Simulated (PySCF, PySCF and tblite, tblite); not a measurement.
# C₇H₁₁N: a path driven as rotation about a bond, and NMR exchange

How fast is rotation about a bond in C₇H₁₁N (`C=CN1C=C(C)CC1`), and when do the exchanging lines merge?

Programs: PySCF 2.14.0 with density-fitted response routines of our own, and tblite 0.8.0. All values are computed, except where a source is named. Atoms count from 0 throughout.

### 1 The starting structure

19 atoms, charge 0, multiplicity 1; geometry from: force field or distance geometry start.

Bonds of the start (Å): C0–C1 1.35, C0–H8 1.08, C0–H9 1.08, C1–H10 1.09, C1–N2 1.36, C3–C4 1.33, C3–H11 1.09, C4–C5 1.48, C4–C6 1.51, C5–H12 1.09, C5–H13 1.09, C5–H14 1.10, C6–C7 1.55, C6–H15 1.08, C6–H16 1.09, C7–H17 1.09, C7–H18 1.09, N2–C3 1.38, N2–C7 1.47.

### 2 GFN2-xTB relaxation, start minimum

What the job is given:

```
{"job": {"xc": "GFN2-xTB", "basis": "xTB", "kind": "relax"}, "charge": 0, "multiplicity": 1}
C      3.293200     0.144700    -0.012600
C      2.130100     0.392200     0.616300
N      0.857800     0.131400     0.210000
C     -0.296400     0.419300     0.915000
C     -1.411400     0.059300     0.280800
C     -2.820500     0.202500     0.721500
C     -1.053400    -0.532600    -1.063500
C      0.496100    -0.470900    -1.080400
H      3.316600    -0.307100    -0.994700
H      4.227800     0.402700     0.454400
H      2.172600     0.842200     1.612400
H     -0.231000     0.862800     1.905700
H     -3.381700     0.837700     0.039900
H     -3.297600    -0.776800     0.768900
H     -2.877700     0.666500     1.720300
H     -1.482400     0.047700    -1.871200
H     -1.403700    -1.566500    -1.136700
H      0.838100     0.133100    -1.922600
H      0.913900    -1.478800    -1.171100
```

The run is started by

```console
$ OMP_NUM_THREADS=1 python ens_run.py task.json out
```

This one command runs the whole study; its stages follow in the order run.

Log:

```text
step      E/eV     max force
  0    -639.17186    0.813
  1    -639.19466    0.548
  2    -639.20115    0.224
  3    -639.20746    0.218
  4    -639.21163    0.131
  5    -639.21370    0.127
  6    -639.21620    0.108
  7    -639.21756    0.097
  8    -639.21834    0.087
  9    -639.21887    0.069
 10    -639.21941    0.060
 11    -639.21993    0.072
 12    -639.22046    0.059
 13    -639.22105    0.064
 14    -639.22179    0.066
 15    -639.22263    0.080
 16    -639.22337    0.061
 17    -639.22386    0.041
 18    -639.22415    0.035
 19    -639.22436    0.036
 20    -639.22457    0.031
 21    -639.22476    0.031
 22    -639.22492    0.028
 23    -639.22504    0.022
 24    -639.22513    0.021
 25    -639.22520    0.019
 26    -639.22527    0.021
 27    -639.22534    0.018
 28    -639.22541    0.019
 29    -639.22547    0.016
 30    -639.22552    0.016
 31    -639.22556    0.015
 32    -639.22560    0.016
 33    -639.22563    0.012
 34    -639.22565    0.012
 35    -639.22567    0.011
 36    -639.22569    0.015
 37    -639.22571    0.013
 38    -639.22573    0.010
 39    -639.22574    0.008
 40    -639.22574    0.005
 41    -639.22575    0.004
 42    -639.22575    0.003
 43    -639.22575    0.002
```

The energy fell by 0.054 eV, and the atoms moved 0.05 Å (root mean square).

### 3 Relaxed scan, rotation

What the job is given:

```
{"job": {"xc": "GFN2-xTB", "basis": "xTB", "coordinate": [["t", [0, 1, 2, 3], 0.25], ["t", [0, 1, 2, 7], 0.25], ["t", [10, 1, 2, 3], 0.25], ["t", [10, 1, 2, 7], 0.25]], "kind": "drive"}, "charge": 0, "multiplicity": 1}
C      3.236424     0.126960    -0.048720
C      2.126597     0.394144     0.639956
N      0.851164     0.147169     0.230041
C     -0.300765     0.420034     0.939130
C     -1.407796     0.066933     0.284620
C     -2.825117     0.198869     0.714917
C     -1.027249    -0.529768    -1.050305
C      0.510077    -0.457627    -1.046630
H      3.220726    -0.323565    -1.024128
H      4.200630     0.360002     0.361321
H      2.184736     0.849141     1.620400
H     -0.222884     0.871496     1.912057
H     -3.383761     0.819126     0.012572
H     -3.308924    -0.778325     0.747682
H     -2.884062     0.650262     1.701831
H     -1.459943     0.041330    -1.875188
H     -1.386634    -1.557670    -1.139519
H      0.896629     0.159445    -1.864909
H      0.970347    -1.448704    -1.122591
```

Log:

```text
point  coordinate     E/eV
  0     14.300     -639.19001
  1     28.900     -639.09813
  2     43.700     -638.96520
  3     59.000     -638.82954
  4     74.600     -638.75699
  5     90.100     -638.74448
  6    105.500     -638.78566
  7    120.900     -638.87242
  8    136.000     -638.98862
  9    150.600     -639.08675
 10    165.300     -639.14426
 11    179.900     -639.16052
```

The highest point is number 5, 10.3 kcal/mol above the first.

### 4 Nudged elastic band, leg 1

Changed since step 3:

```diff
@@ -1,2 +1,2 @@
-{"job": {"xc": "GFN2-xTB", "basis": "xTB", "coordinate": [["t", [0, 1, 2, 3], 0.25], ["t", [0, 1, 2, 7], 0.25], ["t", [10, 1, 2, 3], 0.25], ["t", [10, 1, 2, 7], 0.25]], "kind": "drive"}, "charge": 0, "multiplicity": 1}
+{"job": {"xc": "GFN2-xTB", "basis": "xTB", "kind": "neb"}, "charge": 0, "multiplicity": 1}
 C      3.236424     0.126960    -0.048720
```

Log:

```text
image   E - E0 / eV
  0       0.0000
  1       0.1340
  2       0.4133
  3       0.4788
  4       0.3253
  5       0.1241
  6       0.0613
```

The highest point is number 3, 11.0 kcal/mol above the first.

### 5 Saddle search, leg 1

What the job is given:

```
{"job": {"xc": "GFN2-xTB", "basis": "xTB", "kind": "saddle"}, "charge": 0, "multiplicity": 1}
C      3.187781     0.775532     0.219295
C      2.157019    -0.010666     0.461247
N      0.892788     0.209422    -0.128334
C     -0.190920     0.582756     0.670017
C     -1.357040     0.119889     0.223231
C     -2.730422     0.379913     0.733072
C     -1.111549    -0.709828    -1.015467
C      0.418157    -0.841803    -1.027644
H      3.094415     1.626561    -0.433187
H      4.154130     0.595058     0.656439
H      2.253745    -0.887488     1.106184
H     -0.007891     1.218344     1.517964
H     -3.305106     0.960061     0.009172
H     -3.259268    -0.560220     0.894160
H     -2.697392     0.928575     1.670812
H     -1.470272    -0.181676    -1.903308
H     -1.613665    -1.677906    -0.975903
H      0.853268    -0.695876    -2.018822
H      0.732223    -1.830650    -0.658927
```

Log:

```text
step      E/eV     max force
  0    -638.74699   0.0318
  1    -638.74399   0.0835
  2    -638.74607   0.0245
  3    -638.74456   0.0351
  4    -638.74360   0.0585
  5    -638.74372   0.0299
  6    -638.74377   0.0024
lowest wavenumbers (cm-1): -143.3 90.9 132.8 144.4 205.5 285.8
```

Point group C1; 1 imaginary mode, 143i cm⁻¹, carried by C0, H10, H8, C1. Steps downhill from it reached both ends.

### 6 Saddle search, other pyramid

What the job is given:

```
{"job": {"xc": "GFN2-xTB", "basis": "xTB", "kind": "saddle"}, "charge": 0, "multiplicity": 1}
C      3.206222     0.724758     0.200696
C      2.139950     0.006031     0.494771
N      0.888769     0.235166    -0.120834
C      0.789582     0.110361    -1.507914
C     -0.087713     0.949433    -2.053772
C     -0.541484     1.034106    -3.468178
C     -0.670960     1.823979    -0.968489
C      0.202546     1.475590     0.247261
H      3.155548     1.523279    -0.519318
H      4.157960     0.543291     0.668300
H      2.189043    -0.805767     1.223821
H      1.366309    -0.656576    -1.994201
H     -1.611138     0.831544    -3.541141
H     -0.367155     2.034512    -3.866807
H     -0.007656     0.314322    -4.083534
H     -1.718458     1.565163    -0.791162
H     -0.627973     2.885064    -1.221677
H     -0.378714     1.313811     1.158067
H      0.935645     2.271325     0.447644
```

Log:

```text
step      E/eV     max force
  0    -638.70700   0.2967
  1    -638.71228   0.1742
  2    -638.71049   0.1607
  3    -638.70955   0.1920
  4    -638.71063   0.0499
  5    -638.71072   0.0760
  6    -638.71103   0.0124
  7    -638.71104   0.0010
lowest wavenumbers (cm-1): -172.2 79.8 129.9 135.8 219.2 262.0
```

Point group C1; 1 imaginary mode, 172i cm⁻¹, carried by H10, C0, H8, C1. Steps downhill from it reached both ends.

### 7 Shieldings, start: PBE0/pcSseg-1

What the job is given:

```
{"job": {"kind": "nmr", "xc": "PBE0", "basis": "pcSseg-1", "pop": false}, "charge": 0, "multiplicity": 1}
C      3.236424     0.126960    -0.048720
C      2.126597     0.394144     0.639956
N      0.851164     0.147169     0.230041
C     -0.300765     0.420034     0.939130
C     -1.407796     0.066933     0.284620
C     -2.825117     0.198869     0.714917
C     -1.027249    -0.529768    -1.050305
C      0.510077    -0.457627    -1.046630
H      3.220726    -0.323565    -1.024128
H      4.200630     0.360002     0.361321
H      2.184736     0.849141     1.620400
H     -0.222884     0.871496     1.912057
H     -3.383761     0.819126     0.012572
H     -3.308924    -0.778325     0.747682
H     -2.884062     0.650262     1.701831
H     -1.459943     0.041330    -1.875188
H     -1.386634    -1.557670    -1.139519
H      0.896629     0.159445    -1.864909
H      0.970347    -1.448704    -1.122591
```

Log:

```text
coarse grid: 15488 points
cycle   1  E = -327.5372775746  dE =  1.243e+00  |g| = 4.617e-01  |ddm| = 4.000e+00
cycle   2  E = -327.5054014441  dE =  3.188e-02  |g| = 5.941e-01  |ddm| = 9.966e-01
cycle   3  E = -327.5908421981  dE = -8.544e-02  |g| = 1.481e-01  |ddm| = 5.917e-01
cycle   4  E = -327.5960917296  dE = -5.250e-03  |g| = 3.138e-02  |ddm| = 1.717e-01
cycle   5  E = -327.5963114679  dE = -2.197e-04  |g| = 9.108e-03  |ddm| = 3.608e-02
cycle   6  E = -327.5963288053  dE = -1.734e-05  |g| = 3.255e-03  |ddm| = 9.475e-03
cycle   7  E = -327.5963313206  dE = -2.515e-06  |g| = 6.772e-04  |ddm| = 3.372e-03
final grid: 148544 points
cycle   8  E = -327.6434105008  dE = -5.017e-05  |g| = 8.861e-03  |ddm| = 4.119e-02
cycle   9  E = -327.6434037926  dE =  6.708e-06  |g| = 1.038e-02  |ddm| = 2.034e-02
cycle  10  E = -327.6434309525  dE = -2.716e-05  |g| = 1.732e-03  |ddm| = 1.175e-02
cycle  11  E = -327.6434316414  dE = -6.889e-07  |g| = 3.080e-04  |ddm| = 1.581e-03
cycle  12  E = -327.6434316575  dE = -1.609e-08  |g| = 1.594e-04  |ddm| = 3.481e-04
cycle  13  E = -327.6434316635  dE = -5.976e-09  |g| = 3.830e-05  |ddm| = 1.780e-04
cycle  14  E = -327.6434316638  dE = -3.139e-10  |g| = 1.542e-05  |ddm| = 4.853e-05
converged SCF energy = -327.6434316638

GIAO shielding tensors (ppm)
atom      isotropic    diamagn.    paramagn.     s11        s22        s33       span
  0 C      106.091     255.136    -149.045     27.833    118.511    171.930    144.097
  1 C       48.468     249.141    -200.673    -55.910     66.989    134.326    190.235
  2 N      129.247     332.973    -203.726     79.788    132.868    175.084     95.296
  3 C       50.927     251.336    -200.409    -34.396     85.622    101.556    135.953
  4 C       72.030     266.720    -194.690    -16.360     94.039    138.411    154.771
  5 C      170.416     243.041     -72.625    154.618    168.402    188.227     33.608
  6 C      149.606     250.446    -100.840    126.400    151.650    170.769     44.369
  7 C      139.418     247.733    -108.315    116.152    134.482    167.619     51.467
  8 H       28.252      32.578      -4.326     25.463     26.055     33.239      7.777
  9 H       27.985      28.109      -0.125     25.833     26.425     31.697      5.864
 10 H       25.258      30.849      -5.591     22.014     25.250     28.509      6.495
 11 H       25.886      34.225      -8.339     23.867     25.497     28.293      4.427
 12 H       29.968      27.720       2.247     25.475     27.877     36.550     11.075
 13 H       29.968      27.724       2.244     25.474     27.881     36.549     11.075
 14 H       29.740      28.582       1.157     25.257     28.366     35.596     10.339
 15 H       29.002      31.434      -2.432     24.499     27.933     34.573     10.074
 16 H       29.004      31.438      -2.434     24.502     27.937     34.572     10.070
 17 H       28.195      32.001      -3.805     23.372     27.867     33.347      9.975
 18 H       28.196      32.007      -3.811     23.371     27.870     33.348      9.977
```

It took 24 s on 1 thread of AMD EPYC 7B13, shared host; peak memory 0.86 GiB.

Key values: HOMO -4.95 eV, LUMO 0.67 eV; dipole 1.35 D.

[end of part 1 of 2]
